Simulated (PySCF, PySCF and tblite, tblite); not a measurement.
# CH₅FO₃Si₂: a path driven as a shift of bonds, and NMR exchange, part 2 of 2

PySCF and tblite. Atoms count from 0. The steps go on from the part before.

### Step 10. Shieldings, saddle of leg 1: PBE0/pcSseg-1

What the job is given:

```
{"job": {"kind": "nmr", "xc": "PBE0", "basis": "pcSseg-1", "pop": false}, "charge": 0, "multiplicity": 1}
O      1.449687     1.159762     0.633813
C      1.704086     0.220913    -0.179150
O      2.940640     0.213901    -0.444671
Si     0.399084    -0.977202    -0.874195
O     -0.998998    -0.526538    -0.215637
Si    -2.022333     0.338135     0.698319
F     -3.435915    -0.364964     0.424306
H      2.774673     1.237750     0.418474
H      0.710395    -2.324517    -0.411557
H      0.310031    -0.783177    -2.316644
H     -2.116947     1.682793     0.170632
H     -1.714403     0.123145     2.096312
```

The log of the run:

```text
coarse grid: 11784 points
cycle   1  E = -944.7041355923  dE =  1.067e+00  |g| = 1.210e+00  |ddm| = 3.231e+00
cycle   2  E = -944.2963147805  dE =  4.078e-01  |g| = 1.947e+00  |ddm| = 1.938e+00
cycle   3  E = -944.9566031669  dE = -6.603e-01  |g| = 1.023e-01  |ddm| = 1.293e+00
cycle   4  E = -944.9583585503  dE = -1.755e-03  |g| = 5.440e-02  |ddm| = 1.136e-01
cycle   5  E = -944.9588498558  dE = -4.913e-04  |g| = 1.534e-02  |ddm| = 4.129e-02
cycle   6  E = -944.9588830249  dE = -3.317e-05  |g| = 3.536e-03  |ddm| = 1.117e-02
cycle   7  E = -944.9588853197  dE = -2.295e-06  |g| = 8.180e-04  |ddm| = 3.059e-03
final grid: 107152 points
cycle   8  E = -945.0365867363  dE = -1.014e-05  |g| = 1.213e-02  |ddm| = 1.373e-02
cycle   9  E = -945.0365460724  dE =  4.066e-05  |g| = 1.947e-02  |ddm| = 1.614e-02
cycle  10  E = -945.0366105277  dE = -6.446e-05  |g| = 1.431e-03  |ddm| = 1.038e-02
cycle  11  E = -945.0366108650  dE = -3.374e-07  |g| = 5.041e-04  |ddm| = 1.001e-03
cycle  12  E = -945.0366109095  dE = -4.450e-08  |g| = 9.100e-05  |ddm| = 3.166e-04
cycle  13  E = -945.0366109113  dE = -1.769e-09  |g| = 1.984e-05  |ddm| = 8.651e-05
cycle  14  E = -945.0366109114  dE = -6.571e-11  |g| = 9.085e-06  |ddm| = 1.781e-05
converged SCF energy = -945.0366109114

GIAO shielding tensors (ppm)
atom      isotropic    diamagn.    paramagn.     s11        s22        s33       span
  0 O     -112.922     395.457    -508.379   -237.911    -99.275     -1.580    236.331
  1 C      -14.312     253.871    -268.184    -82.783    -65.610    105.456    188.239
  2 O     -103.084     401.908    -504.992   -247.641    -59.088     -2.524    245.117
  3 Si     398.590     879.401    -480.812    347.592    386.059    462.118    114.526
  4 O      283.075     398.190    -115.114    230.994    259.506    358.726    127.732
  5 Si     377.322     877.728    -500.407    355.688    380.005    396.271     40.583
  6 F      337.344     465.845    -128.501    253.070    358.732    400.230    147.161
  7 H       11.409      24.525     -13.116      2.116     12.334     19.777     17.661
  8 H       26.294      28.260      -1.966     22.696     24.867     31.318      8.623
  9 H       26.293      28.260      -1.967     22.695     24.867     31.318      8.622
 10 H       26.660      29.814      -3.154     22.899     25.109     31.973      9.074
 11 H       26.661      29.812      -3.151     22.901     25.107     31.976      9.075
```

Run time: 23 s. Hardware: 1 thread of Arm Neoverse V1, shared host; peak memory 0.81 GiB.

This run: HOMO -8.86 eV, LUMO -1.13 eV; dipole 0.57 D.

Orbitals, density, ELF and potential are computed afterwards from the orbital file.

Frontier orbitals at PBE0/pcSseg-1, with the share of their density that lies nearest to each atom:

```csv
orbital,energy (eV),lies on
HOMO,-8.86,"O0, O2 about 44 % each; H7 6 %"
LUMO,-1.13,"C1 46 %; O0, O2 about 17 % each; Si3 7 %"
```

ELF in a plane through or near 8 of the atoms.

Ten even steps from '0' (0.00) to '9' (0.97):
```
0000000000000000000000000000
0000000000000000000000000000
0000000000000000000000000000
0000000000000000000000000000
0000000333332100000000000000
0000005788888510011100000000
0000027988559710123320000000
0000037745558600122210000000
0000268763462002208703320000
0000278281573036718637752000
0000279865896278870186872000
0000158625950184583282862000
0000013101226648882058630000
0000000000105115662024200000
0000000000232111220000000000
0000000000123210000000000000
0000000000001000000000000000
0000000000000000000000000000
0000000000000000000000000000
0000000000000000000000000000
```
The map spans 12.1 Å across and 9.2 Å up, centred on the molecule. Atoms in the plane (x, y in Å): O0 (-1.3, 1.5), C1 (-1.7, 0.3), O2 (-3.0, 0.3), Si3 (-0.6, -1.2), O4 (0.9, -0.7), Si5 (2.1, 0.4), F6 (3.4, -0.5), H7 (-2.6, 1.6).

log10 of the density (e/Å³) in the same plane.

Ten even steps from '0' (-4.0) to '9' (2.1):
```
0000000000000000000000000000
0000000000000000000000000000
0000000111111000000000000000
0000001223332210111110000000
0000012344444321222221000000
0000134556665432334432110000
0001234666886543445543210000
0002345666786544455554321000
0002457776765444568855443100
0012457877865556669866653200
0002456766666567766679754200
0002345555666668975578754200
0000233444579867765456543100
0000012234567655554344432000
0000001234455554443223220000
0000000123444443221000000000
0000000012333332100000000000
0000000011222221000000000000
0000000000011100000000000000
0000000000000000000000000000
```
The map spans 12.1 Å across and 9.2 Å up, centred on the molecule. Atoms in the plane (x, y in Å): O0 (-1.3, 1.5), C1 (-1.7, 0.3), O2 (-3.0, 0.3), Si3 (-0.6, -1.2), O4 (0.9, -0.7), Si5 (2.1, 0.4), F6 (3.4, -0.5), H7 (-2.6, 1.6).

On the surface of density 0.002 e/bohr³ the electrostatic potential runs from -1.07 V near O2 to 1.76 V near Si3.

### Step 11. Shieldings, end: PBE0/pcSseg-1

What the job is given:

```
{"job": {"kind": "nmr", "xc": "PBE0", "basis": "pcSseg-1", "pop": false}, "charge": 0, "multiplicity": 1}
O      1.873909     1.092019     0.271450
C      2.031210     0.086137    -0.596995
O      3.110536    -0.181871    -1.064817
Si     0.412786    -0.858769    -1.005628
O     -0.767550    -0.124617    -0.184788
Si    -2.163796     0.324272     0.484262
F     -3.286100    -0.661095    -0.101636
H      2.723304     1.535697     0.445157
H      0.536713    -2.236103    -0.537598
H      0.141886    -0.742302    -2.435039
H     -2.488321     1.651670     0.003678
H     -2.091284     0.064396     1.907535
```

The log of the run:

```text
coarse grid: 11784 points
cycle   1  E = -944.7554810907  dE =  1.024e+00  |g| = 1.218e+00  |ddm| = 3.255e+00
cycle   2  E = -944.2536376496  dE =  5.018e-01  |g| = 2.057e+00  |ddm| = 1.985e+00
cycle   3  E = -944.9915145383  dE = -7.379e-01  |g| = 3.384e-01  |ddm| = 1.384e+00
cycle   4  E = -945.0109246883  dE = -1.941e-02  |g| = 1.004e-01  |ddm| = 2.381e-01
cycle   5  E = -945.0125738480  dE = -1.649e-03  |g| = 2.467e-02  |ddm| = 6.980e-02
cycle   6  E = -945.0126830623  dE = -1.092e-04  |g| = 8.287e-03  |ddm| = 2.227e-02
cycle   7  E = -945.0126931202  dE = -1.006e-05  |g| = 2.181e-03  |ddm| = 5.508e-03
cycle   8  E = -945.0126939834  dE = -8.631e-07  |g| = 4.751e-04  |ddm| = 1.720e-03
final grid: 107152 points
cycle   9  E = -945.0879720750  dE = -9.276e-06  |g| = 1.156e-02  |ddm| = 1.353e-02
cycle  10  E = -945.0879292541  dE =  4.282e-05  |g| = 1.937e-02  |ddm| = 1.560e-02
cycle  11  E = -945.0879932906  dE = -6.404e-05  |g| = 2.312e-03  |ddm| = 1.046e-02
cycle  12  E = -945.0879942372  dE = -9.466e-07  |g| = 2.501e-04  |ddm| = 1.351e-03
cycle  13  E = -945.0879942473  dE = -1.015e-08  |g| = 8.379e-05  |ddm| = 2.086e-04
cycle  14  E = -945.0879942484  dE = -1.042e-09  |g| = 2.736e-05  |ddm| = 6.399e-05
cycle  15  E = -945.0879942485  dE = -1.205e-10  |g| = 4.522e-06  |ddm| = 1.846e-05
converged SCF energy = -945.0879942485

GIAO shielding tensors (ppm)
atom      isotropic    diamagn.    paramagn.     s11        s22        s33       span
  0 O       95.990     392.907    -296.917    -91.939    148.910    230.999    322.938
  1 C        1.612     252.544    -250.932   -105.143     29.537     80.442    185.585
  2 O     -172.026     399.039    -571.065   -497.831   -287.644    269.396    767.226
  3 Si     404.827     879.368    -474.541    355.013    395.520    463.948    108.935
  4 O      278.044     396.226    -118.181    224.473    249.400    360.261    135.788
  5 Si     380.861     878.209    -497.348    363.083    379.630    399.871     36.788
  6 F      334.762     467.035    -132.273    248.618    355.499    400.171    151.553
  7 H       24.837      29.891      -5.054     18.743     23.450     32.319     13.575
  8 H       26.565      28.676      -2.111     22.894     25.449     31.353      8.459
  9 H       26.571      28.319      -1.748     22.867     25.474     31.373      8.505
 10 H       26.684      29.143      -2.459     23.018     24.776     32.259      9.241
 11 H       26.680      29.516      -2.836     23.025     24.772     32.244      9.219
```

Wall time 15 s (1 thread of Arm Neoverse V1, shared host); peak memory 0.81 GiB.

This run: HOMO -7.91 eV, LUMO -0.65 eV; dipole 1.96 D.

### Step 12. Kinetics and line shapes

What the job is given:

```
{"job": {"smiles": "O=C(O)[SiH2]O[SiH2]F", "charge": 0, "mult": 1, "motion": "shift", "what": "1,3-shift across a carboxyl group", "atoms": [7, 2, 0], "drives": [{"terms": [["d", [7, 2], 1], ["d", [7, 0], -1]], "neg": true, "n": 14}], "study": "path", "level": {"kind": "nmr", "xc": "PBE0", "basis": "pcSseg-1"}, "fields": [100, 300, 700], "first": 3, "seed": 516, "refine": {"xc": "B3LYP", "basis": "def2-SVP"}, "kind": "path"}, "charge": 0, "multiplicity": 1}
O      1.086256     1.208010     0.518750
C      1.506139     0.374636    -0.249728
O      2.799013     0.312596    -0.581091
Si     0.393464    -0.950007    -1.084039
O     -1.075494    -0.629116    -0.503822
Si    -2.000617     0.303793     0.453545
F     -3.456412    -0.339294     0.245245
H      3.308179     1.008499    -0.126317
H      0.789154    -2.278991    -0.634459
H      0.377423    -0.741814    -2.526682
H     -2.070776     1.646315    -0.081192
H     -1.655129     0.084688     1.841376
```

The log of the run:

```text
stationary points (kcal/mol above the start)
  n  kind          group   xTB      DFT    lowest mode
  0  minimum      Cs       0.00     0.00      23.0
  1  saddle       Cs      32.30    33.66   -1704.8
  2  minimum      Cs       0.47     1.71      11.7

GFN2-xTB energies: T/K, barrier G, reaction G (kcal/mol), k forward, k back (1/s)
 150.00    28.95    -0.11   2.04e-30   1.42e-30
 200.00    28.87    -0.22   1.18e-19   6.75e-20
 250.00    28.80    -0.33    3.5e-13   1.78e-13
 298.15    28.74    -0.44   5.37e-09   2.56e-09
 350.00    28.68    -0.55   8.96e-06   4.09e-06
 400.00    28.65    -0.65    0.00186   0.000825
 500.00    28.61    -0.83       3.27       1.41

PBE0/pcSseg-1 + D3(BJ) energies: T/K, barrier G, reaction G (kcal/mol), k forward, k back (1/s)
 150.00    30.32     1.13   2.07e-32   9.08e-31
 200.00    30.24     1.01   3.78e-21   4.81e-20
 250.00    30.16     0.90   2.23e-14   1.36e-13
 298.15    30.10     0.80   5.34e-10   2.04e-09
 350.00    30.05     0.69   1.25e-06   3.37e-06
 400.00    30.02     0.59   0.000332   0.000697
 500.00    29.97     0.40      0.825       1.23
```

Barriers by level (kcal/mol; entropies in cal/(mol K)). Zero-point and thermal terms come from xTB in every row. ΔG‡ leaves symmetry out; the rate counts one path; effective ΔG‡, where given, is the barrier that would give that rate by Eyring's equation alone:

```csv
level,ΔE‡,with zero-point,ΔH‡,ΔS‡,ΔG‡ (298 K),ΔE of reaction,k at 298 K (1/s),effective ΔG‡
GFN2-xTB,32.30,29.18,29.19,1.5,28.74,0.47,5.4e-09,28.74
PBE0/pcSseg-1 + D3(BJ),33.66,30.55,30.55,1.5,30.10,1.71,5.3e-10,30.10
```

Sites that the driver pairs across this motion, and where their lines would merge (no couplings; faster rotations or exchange between molecules can average them sooner):

```csv
nucleus,sites: shielding (ppm),proton frequency (MHz),spread (Hz),coalescence (K),lines at 298 K
¹⁷O,O2: 106.1; O2 (end): -172.0,700,26400,776,–
¹⁷O,O0: -163.4; O0 (end): 96.0,700,24626,773,–
¹⁷O,O4: 287.9; O4 (end): 278.0,700,934,662,–
²⁹Si,Si3: 398.3; Si3 (end): 404.8,700,907,662,–
¹³C,C1: -1.5; C1 (end): 1.6,700,554,647,–
²⁹Si,Si5: 376.9; Si5 (end): 380.9,700,548,647,–
¹⁹F,F6: 335.6; F6 (end): 334.8,700,548,647,–
¹H,H7: 24.70; H7 (end): 24.84,700,96,602,–
```

Rows that set an atom against itself at the end compare its shielding in the two forms.

Lines of quadrupolar nuclei are broad, so their coalescence could hardly be seen.

### Step 13. Summary of results

What follows sums up all 2 parts.

```
                               quantity                               value
       barrier (PBE0/pcSseg-1 + D3(BJ))  ΔE‡ 33.7, ΔG‡(298 K) 30.1 kcal/mol
                     barrier (GFN2-xTB)                   ΔE‡ 32.3 kcal/mol
                          rate at 298 K                         5.3e-10 s⁻¹
                        end of the path         1.7 kcal/mol from the start
stages that failed or stayed incomplete                                   1
```

DFT puts the top 33.7 kcal/mol above the start (xTB: 32.3); the rate from the DFT barrier is 5.3e-10 s⁻¹ at 298 K. An error of 1.4 kcal/mol changes that rate tenfold. The moving atom is hydrogen and the barrier is narrow, so tunnelling, which is left out, should speed the exchange. The DFT refinement failed, so xTB geometries stand.
